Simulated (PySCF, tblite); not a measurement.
# C5H10BFSi: geometry, infrared bands and NMR shifts

What infrared bands and NMR shifts should C5H10BFSi (`C=C[SiH2]B(C)/C=C\F`) show?

Programs: tblite 0.8.0 and PySCF 2.14.0, with density-fitted response routines of our own. Each step states its level of theory. These are calculated values for one molecule in the gas phase, unless marked as measured. Atoms count from 0, in the outputs and in this text.

**1. Starting geometry**

18 atoms, charge 0, multiplicity 1; geometry from: force field or distance geometry start.

Bonds of the start (Å): C0–C1 1.32, C1–Si2 1.86, Si2–B3 1.95, B3–C4 1.59, B3–C5 1.57, C5–C6 1.34, C6–F7 1.35, C0–H8 1.08, C0–H9 1.10, C1–H10 1.09, Si2–H11 1.46, Si2–H12 1.47, C4–H13 1.11, C4–H14 1.12, C4–H15 1.11, C5–H16 1.09, C6–H17 1.08.

**2. Relaxing the molecule with GFN2-xTB**

The job: settings as JSON, then the geometry in Å.

```
{"job": {"kind": "relax", "xc": "GFN2-xTB", "basis": "xTB"}, "charge": 0, "multiplicity": 1}
C     -2.796500     0.318900     0.252100
C     -2.005400     0.374200     1.305300
Si    -0.503200    -0.721400     1.438600
B      0.703500    -0.308000    -0.037500
C      1.056900    -1.464600    -1.070000
C      1.273200     1.150400    -0.142500
C      2.117400     1.573300    -1.099900
F      2.569300     0.754400    -2.079000
H     -2.601400    -0.361100    -0.569100
H     -3.678200     0.968500     0.206000
H     -2.219200     1.054800     2.125100
H      0.167600    -0.474500     2.714800
H     -0.935500    -2.124400     1.377000
H      2.155700    -1.650600    -1.073900
H      0.732800    -1.143500    -2.090700
H      0.531800    -2.403200    -0.799300
H      0.966700     1.867900     0.619700
H      2.455700     2.595200    -1.088500
```

Launch:

```sh
OMP_NUM_THREADS=1 python probes_run.py task.json out
```

This one command runs all jobs of the session in turn.

The log of the run:

```text
step      E/eV     max force
  0    -636.30805    1.249
  1    -636.39209    0.892
  2    -636.46532    0.503
  3    -636.48395    0.293
  4    -636.49534    0.248
  5    -636.50594    0.270
  6    -636.51585    0.296
  7    -636.52344    0.260
  8    -636.52925    0.160
  9    -636.53399    0.175
 10    -636.53848    0.173
 11    -636.54231    0.169
 12    -636.54568    0.157
 13    -636.54834    0.105
 14    -636.55004    0.085
 15    -636.55097    0.071
 16    -636.55164    0.078
 17    -636.55228    0.071
 18    -636.55296    0.069
 19    -636.55362    0.071
 20    -636.55425    0.071
 21    -636.55485    0.066
 22    -636.55541    0.054
 23    -636.55585    0.054
 24    -636.55613    0.044
 25    -636.55632    0.043
 26    -636.55653    0.041
 27    -636.55678    0.039
 28    -636.55702    0.043
 29    -636.55720    0.027
 30    -636.55731    0.023
 31    -636.55740    0.028
 32    -636.55749    0.028
 33    -636.55755    0.018
 34    -636.55759    0.014
 35    -636.55762    0.014
 36    -636.55765    0.023
 37    -636.55770    0.025
 38    -636.55774    0.018
 39    -636.55778    0.013
 40    -636.55782    0.021
 41    -636.55787    0.035
 42    -636.55794    0.039
 43    -636.55802    0.026
 44    -636.55807    0.014
 45    -636.55811    0.019
 46    -636.55816    0.031
 47    -636.55822    0.033
 48    -636.55827    0.020
 49    -636.55832    0.013
 50    -636.55836    0.017
 51    -636.55841    0.030
 52    -636.55850    0.036
 53    -636.55859    0.028
 54    -636.55867    0.023
 55    -636.55872    0.020
 56    -636.55876    0.018
 57    -636.55881    0.017
 58    -636.55885    0.015
 59    -636.55889    0.013
 60    -636.55892    0.013
 61    -636.55896    0.024
 62    -636.55903    0.034
 63    -636.55914    0.035
 64    -636.55928    0.032
 65    -636.55943    0.033
 66    -636.55964    0.041
 67    -636.56002    0.067
 68    -636.56070    0.094
 69    -636.56160    0.111
 70    -636.56284    0.129
 71    -636.56347    0.187
 72    -636.55863    0.456
 73    -636.56660    0.135
 74    -636.56810    0.120
 75    -636.57223    0.253
 76    -636.57484    0.238
 77    -636.57844    0.122
 78    -636.57968    0.211
 79    -636.58254    0.134
 80    -636.58777    0.097
 81    -636.58950    0.122
 82    -636.59065    0.117
 83    -636.59215    0.114
 84    -636.59465    0.115
 85    -636.59799    0.091
 86    -636.59906    0.248
 87    -636.60028    0.220
 88    -636.60205    0.096
 89    -636.60273    0.068
 90    -636.60324    0.086
 91    -636.60392    0.060
 92    -636.60445    0.054
 93    -636.60540    0.061
 94    -636.60591    0.066
 95    -636.60636    0.059
 96    -636.60679    0.059
 97    -636.60721    0.034
 98    -636.60757    0.067
 99    -636.60772    0.035
100    -636.60791    0.033
101    -636.60820    0.036
102    -636.60835    0.036
103    -636.60858    0.023
104    -636.60869    0.025
105    -636.60880    0.029
106    -636.60892    0.031
107    -636.60908    0.032
108    -636.60926    0.034
109    -636.60945    0.030
110    -636.60963    0.032
111    -636.60980    0.030
112    -636.60993    0.029
113    -636.61002    0.031
114    -636.61008    0.019
115    -636.61013    0.019
116    -636.61019    0.015
117    -636.61025    0.026
118    -636.61032    0.026
119    -636.61042    0.025
120    -636.61053    0.030
121    -636.61061    0.023
122    -636.61068    0.023
123    -636.61072    0.017
124    -636.61077    0.015
125    -636.61083    0.018
126    -636.61091    0.026
127    -636.61101    0.025
128    -636.61113    0.026
129    -636.61128    0.030
130    -636.61145    0.030
131    -636.61161    0.026
132    -636.61176    0.021
133    -636.61187    0.033
134    -636.61195    0.028
135    -636.61206    0.030
136    -636.61215    0.028
137    -636.61225    0.021
138    -636.61235    0.023
139    -636.61255    0.036
140    -636.61279    0.048
141    -636.61312    0.051
142    -636.61350    0.040
143    -636.61380    0.031
144    -636.61398    0.019
145    -636.61408    0.027
146    -636.61414    0.020
147    -636.61418    0.019
148    -636.61421    0.014
149    -636.61423    0.009
```

Step by step: (not every step is listed)

| step | energy from step 0 (eV) | largest force (eV/Å) |
| --- | --- | --- |
| 0 | 0.0000 | 1.2486 |
| 1 | -0.0840 | 0.8917 |
| 2 | -0.1573 | 0.5035 |
| 3 | -0.1759 | 0.2933 |
| 4 | -0.1873 | 0.2480 |
| 5 | -0.1979 | 0.2703 |
| 6 | -0.2078 | 0.2964 |
| 7 | -0.2154 | 0.2596 |
| 8 | -0.2212 | 0.1603 |
| 21 | -0.2468 | 0.0657 |
| 34 | -0.2495 | 0.0139 |
| 47 | -0.2502 | 0.0326 |
| 60 | -0.2509 | 0.0129 |
| 73 | -0.2586 | 0.1346 |
| 86 | -0.2910 | 0.2482 |
| 99 | -0.2997 | 0.0347 |
| 112 | -0.3019 | 0.0291 |
| 125 | -0.3028 | 0.0184 |
| 138 | -0.3043 | 0.0232 |
| 144 | -0.3059 | 0.0193 |
| 145 | -0.3060 | 0.0269 |
| 146 | -0.3061 | 0.0199 |
| 147 | -0.3061 | 0.0189 |
| 148 | -0.3062 | 0.0144 |
| 149 | -0.3062 | 0.0090 |

Distances of close pairs at the start and the end, largest changes first:

| bond | before (Å) | after (Å) | change (Å) |
| --- | --- | --- | --- |
| C1–Si2 | 1.864 | 1.895 | +0.031 |
| C4–H14 | 1.118 | 1.089 | -0.029 |
| C4–H13 | 1.114 | 1.093 | -0.021 |
| C4–H15 | 1.109 | 1.088 | -0.021 |
| B3–C5 | 1.569 | 1.550 | -0.019 |
| Si2–B3 | 1.951 | 1.970 | +0.019 |
| B3–C4 | 1.590 | 1.572 | -0.018 |
| C5–C6 | 1.345 | 1.328 | -0.017 |

The final coordinates are the input of the step that follows.

**3. Vibrational analysis with GFN2-xTB**

The job: settings as JSON, then the geometry in Å.

```
{"job": {"kind": "ir", "xc": "GFN2-xTB", "basis": "xTB"}, "charge": 0, "multiplicity": 1}
C     -2.691139     0.380688     0.296328
C     -2.119551    -0.029800     1.417228
Si    -0.307302    -0.565880     1.561853
B      0.583524    -0.246088    -0.165674
C      0.744716    -1.382115    -1.240380
C      1.141623     1.168964    -0.462294
C      2.333696     1.465380    -0.965717
F      3.225527     0.515742    -1.309191
H     -2.142775     0.439594    -0.631767
H     -3.729209     0.675530     0.239751
H     -2.724168    -0.068517     2.315400
H      0.227723     0.188617     2.715062
H     -0.346553    -1.970390     2.017248
H      1.731092    -1.825248    -1.080946
H      0.741795    -1.030354    -2.270967
H      0.025033    -2.193587    -1.151660
H      0.547091     2.030543    -0.182621
H      2.750118     2.453237    -1.113310
```

The log of the run:

```text
mode    cm-1     km/mol
  1      15.7      0.10
  2      29.3      4.07
  3      64.4      0.08
  4      71.1      0.59
  5      86.5      2.31
  6     130.0      2.58
  7     155.7      1.73
  8     221.9      2.02
  9     281.5      2.02
 10     370.3     23.51
 11     382.7     13.05
 12     434.4     10.08
 13     497.7     35.46
 14     519.9     17.57
 15     614.4     36.24
 16     643.6      9.82
 17     648.8     63.37
 18     721.8    224.32
 19     756.1     14.41
 20     770.6     36.44
 21     823.0    263.87
 22     858.3      5.35
 23     898.9     18.69
 24     919.3     12.00
 25    1002.6     92.64
 26    1009.6     24.81
 27    1032.6      9.37
 28    1049.7     34.44
 29    1121.7     89.11
 30    1206.1     13.97
 31    1266.8     13.54
 32    1306.8     24.10
 33    1377.0     27.73
 34    1426.6      0.79
 35    1465.4      5.70
 36    1492.7      1.50
 37    1648.4    123.28
 38    1667.6      6.11
 39    2135.3    499.23
 40    2156.0    270.00
 41    2973.0      8.36
 42    3017.7     33.46
 43    3024.9     16.22
 44    3028.7     43.60
 45    3040.7     11.47
 46    3055.3     39.05
 47    3062.0     48.36
 48    3081.6     61.12
```

The strongest bands and the atoms that carry them (share of the mass-weighted mode):

| cm⁻¹ | km/mol | atoms |
| --- | --- | --- |
| 649 | 63.4 | H12 29 %, H11 29 %, C1 13 % |
| 722 | 224.3 | Si2 28 %, C1 23 %, H11 11 %, H12 11 % |
| 823 | 263.9 | H11 47 %, H12 46 % |
| 1003 | 92.6 | F7 30 %, C6 26 %, H16 23 % |
| 1122 | 89.1 | B3 61 %, C4 12 % |
| 1648 | 123.3 | C6 49 %, C5 47 % |
| 2135 | 499.2 | H11 72 %, H12 24 % |
| 2156 | 270.0 | H12 73 %, H11 25 % |

**4. Shielding tensors: PBE0/pcSseg-1**

Settings changed since step 3:

```diff
@@ -1,2 +1,2 @@
-{"job": {"kind": "ir", "xc": "GFN2-xTB", "basis": "xTB"}, "charge": 0, "multiplicity": 1}
+{"job": {"kind": "nmr", "xc": "PBE0", "basis": "pcSseg-1"}, "charge": 0, "multiplicity": 1}
 C     -2.691139     0.380688     0.296328
```

Method: GIAO PBE0/pcSseg-1 NMR shielding, non-relativistic, gas phase.

The log of the run:

```text
coarse grid: 15432 points
cycle   1  E = -609.9933505368  dE =  7.171e-01  |g| = 6.171e-01  |ddm| = 3.736e+00
cycle   2  E = -609.9293346634  dE =  6.402e-02  |g| = 8.220e-01  |ddm| = 1.067e+00
cycle   3  E = -610.0777696713  dE = -1.484e-01  |g| = 1.132e-01  |ddm| = 6.701e-01
cycle   4  E = -610.0807569424  dE = -2.987e-03  |g| = 4.438e-02  |ddm| = 1.324e-01
cycle   5  E = -610.0812125651  dE = -4.556e-04  |g| = 1.290e-02  |ddm| = 4.509e-02
cycle   6  E = -610.0812424919  dE = -2.993e-05  |g| = 3.979e-03  |ddm| = 1.267e-02
cycle   7  E = -610.0812457333  dE = -3.241e-06  |g| = 7.129e-04  |ddm| = 4.161e-03
final grid: 144504 points
cycle   8  E = -610.1320331064  dE = -3.724e-05  |g| = 8.524e-03  |ddm| = 3.452e-02
cycle   9  E = -610.1320266027  dE =  6.504e-06  |g| = 1.035e-02  |ddm| = 1.553e-02
cycle  10  E = -610.1320511678  dE = -2.457e-05  |g| = 1.238e-03  |ddm| = 8.442e-03
cycle  11  E = -610.1320514026  dE = -2.348e-07  |g| = 2.662e-04  |ddm| = 1.174e-03
cycle  12  E = -610.1320514142  dE = -1.160e-08  |g| = 9.733e-05  |ddm| = 3.108e-04
cycle  13  E = -610.1320514165  dE = -2.302e-09  |g| = 3.476e-05  |ddm| = 1.136e-04
cycle  14  E = -610.1320514168  dE = -2.939e-10  |g| = 8.315e-06  |ddm| = 3.429e-05
converged SCF energy = -610.1320514168

GIAO shielding tensors (ppm)
atom      isotropic    diamagn.    paramagn.     s11        s22        s33       span
  0 C       44.348     256.353    -212.005    -77.475     55.112    155.407    232.882
  1 C       42.288     260.569    -218.281    -75.951     27.896    174.918    250.869
  2 Si     425.832     882.039    -456.208    399.645    420.475    457.376     57.731
  3 B        0.110     194.907    -194.796    -92.175    -38.762    131.269    223.445
  4 C      162.100     253.062     -90.963    132.232    173.239    180.829     48.597
  5 C       58.954     263.212    -204.258    -63.008     90.838    149.032    212.040
  6 C       25.866     246.775    -220.909    -59.018     59.036     77.580    136.598
  7 F      257.455     474.851    -217.396    132.590    246.742    393.033    260.443
  8 H       26.233      34.871      -8.638     23.342     25.314     30.043      6.700
  9 H       25.486      28.373      -2.887     22.760     24.774     28.923      6.163
 10 H       24.997      28.602      -3.605     23.298     24.774     26.920      3.622
 11 H       27.476      29.384      -1.908     24.851     25.877     31.699      6.848
 12 H       27.390      29.413      -2.022     24.763     25.833     31.575      6.812
 13 H       30.276      29.947       0.329     25.702     29.659     35.466      9.764
 14 H       29.779      31.488      -1.709     26.233     29.323     33.779      7.547
 15 H       29.510      31.715      -2.206     26.163     28.940     33.426      7.263
 16 H       25.330      33.692      -8.362     21.863     25.562     28.564      6.701
 17 H       24.839      28.277      -3.439     21.526     25.976     27.014      5.487
```

Run time: 52 s. Hardware: 1 thread of Intel Xeon at 2.70GHz, shared host; peak memory 0.86 GiB.

The references, computed at this level on geometries of the same kind, shield at (ppm): ¹H TMS 31.72, ¹³C TMS 186.9, ²⁹Si TMS 349.2, ¹⁹F CFCl3 170.9, ¹¹B BF3·OEt2 100.1. Their shielding less the atom's gives the shift. The references are single molecules in the gas phase, so shifts against H2O, NH3, PH3, H3PO4 or CFCl3 are not on the usual liquid scales and can be off by tens of ppm. Atoms listed in one row are averaged.

| atoms | environment | σ (ppm) | δ (ppm) | δ scaled to CDCl3 |
| --- | --- | --- | --- | --- |
| C6 | alkene CH | 25.9 | 161.1 | 155.3 |
| C1 | alkene CH | 42.3 | 144.6 | 139.3 |
| C0 | terminal =CH2 carbon | 44.3 | 142.6 | 137.2 |
| C5 | alkene CH | 59.0 | 128.0 | 123.0 |
| C4 | methyl carbon bonded to B | 162.1 | 24.8 | 22.3 |
| H17 | hydrogen on an alkene CH | 24.84 | 6.88 | 6.59 |
| H10 | hydrogen on an alkene CH | 25.00 | 6.72 | 6.44 |
| H16 | hydrogen on an alkene CH | 25.33 | 6.39 | 6.13 |
| H9 | hydrogen on a terminal =CH2 carbon | 25.49 | 6.23 | 5.98 |
| H8 | hydrogen on a terminal =CH2 carbon | 26.23 | 5.48 | 5.28 |
| H11, H12 | hydrogen on a silicon bonded to C, B | 27.43 | 4.28 | – |
| H13, H14, H15 | hydrogen on a methyl carbon bonded to B | 29.85 | 1.86 | 1.86 |
| Si2 | silicon bonded to C, B, 2 H | 425.8 | -76.7 | – |
| B3 | boron bonded to 2 C, Si | 0.1 | 100.0 | – |
| F7 | vinylic fluorine | 257.5 | -86.5 | – |

The scaled column applies a straight-line fit of computed shieldings to shifts measured in CDCl3, and one for carbons that bear F (root-mean-square error 0.16 ppm for H, 1.9 ppm for C).

The run also stored atomic charges by several schemes (e):

| atoms | Mulliken | IAO | Hirshfeld | ESP fit |
| --- | --- | --- | --- | --- |
| C0 | -0.18 | -0.29 | -0.09 | -0.44 |
| C1 | -0.47 | -0.39 | -0.13 | -0.18 |
| Si2 | 0.62 | 0.59 | 0.25 | 0.08 |
| B3 | 0.12 | 0.05 | 0.12 | 0.74 |
| C4 | -0.49 | -0.56 | -0.20 | -0.80 |
| C5 | -0.44 | -0.33 | -0.15 | -0.73 |
| C6 | 0.25 | 0.18 | 0.06 | 0.20 |
| F7 | -0.27 | -0.27 | -0.08 | -0.17 |

Mayer bond orders: C0–C1 2.00, C1–Si2 0.88, Si2–B3 0.93, B3–C4 1.08, B3–C5 0.93, C5–C6 1.87, C6–F7 0.97.

**5. Summary of results**

| quantity | value |
| --- | --- |
| strongest single infrared mode (GFN2-xTB) | 2135 cm⁻¹, 499 km/mol |
| zero-point energy (GFN2-xTB) | 82.3 kcal/mol |
| ¹³C shifts against TMS (PBE0/pcSseg-1) | 161.1, 144.6, 142.6, 128.0, 24.8 ppm |
| ¹H shifts against TMS (PBE0/pcSseg-1, means over atoms taken as alike) | 6.88, 6.72, 6.39, 6.23, 5.48, 4.28, 1.86 ppm |
| ²⁹Si shifts against TMS (PBE0/pcSseg-1) | -76.7 ppm |
| ¹¹B shifts against BF3·OEt2 (PBE0/pcSseg-1) | 100.0 ppm |
| ¹⁹F shifts against CFCl3 (PBE0/pcSseg-1) | -86.5 ppm |

**Reading.** The optimisation took 149 steps and gained 0.306 eV; among the close pairs (by a distance rule), C1–Si2 changed most, from 1.864 to 1.895 Å. No mode is imaginary among the 48: a minimum at this level. The strongest single mode, at 2135 cm⁻¹, moves mainly H11. GFN2-xTB is a fitted tight-binding method: band positions and strengths are rough. Its intensities can rank the bands wrongly.
